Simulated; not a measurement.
**CaScC3: from a guess to a relaxed structure**

Computed with an electronic-structure code (DFT PBE, scalar-relativistic, plane waves, PAW, unless a step's input says otherwise).

## (1) Starting point

The structure is cubic, space group Pm-3m (No. 221). The conventional cell has a = 4.113 Å, b = 4.113 Å, c = 4.113 Å, α = 90.00°, β = 90.00°, γ = 90.00°. Ca (site symmetry m-3m) has 12 C at 2.91 Å as nearest neighbours. Sc (site symmetry m-3m) is surrounded by 6 C at 2.06 Å. Around C (site symmetry 4/mmm) lie 2 Sc at 2.06 Å and 4 Ca at 2.91 Å.

Structure file:

```xyz
5
Lattice="4.1129 0.0000 0.0000 0.0000 4.1129 0.0000 0.0000 0.0000 4.1129" Properties=species:S:1:pos:R:3 pbc="T T T"
Ca    2.0565    2.0565    2.0565
Sc    0.0000    0.0000    0.0000
C     2.0565    0.0000    0.0000
C     0.0000    2.0565    0.0000
C     0.0000    0.0000    2.0565
```

Recipe of the guess: species swapped into a database cell of RbCuBr3 (Pm-3m, No. 221), with Ca on the Rb sites, Sc on the Cu sites and C on the Br sites. Its size is a rough estimate.

## (2) The guess as it stands, on a coarse mesh

The input, input.yaml:

```yaml
crystal:
  lattice:
    - [4.11293165, 0.0, 0.0]
    - [0.0, 4.11293165, 0.0]
    - [0.0, 0.0, 4.11293165]
  atoms:
    - { symbol: Ca, position: [0.5, 0.5, 0.5] }
    - { symbol: Sc, position: [0.0, 0.0, 0.0] }
    - { symbol: C, position: [0.5, 0.0, 0.0] }
    - { symbol: C, position: [0.0, 0.5, 0.0] }
    - { symbol: C, position: [0.0, 0.0, 0.5] }
basis:
  ecutwfc: 420
kpoints:
  mp_grid: { grid: [4, 4, 4] }
hamiltonian:
  xc: pbe
scf:
  occupations: { method: gaussian, width: 0.1 }
  lower_state_search: "off"
output:
  forces: true
  stress: true
  eigenvalues: true
```

Started as:

```console
$ dft run input.yaml --threads 1 --pin off --max-ram 2048MiB --backend cpu --events-out ev --progress --plain --runs-dir out
```

What time and memory should one allow on 1 thread of Intel Xeon Platinum 8375C at 2.90GHz (Ice Lake), shared host?

About 2.3 s, with a peak of 0.37 GiB.
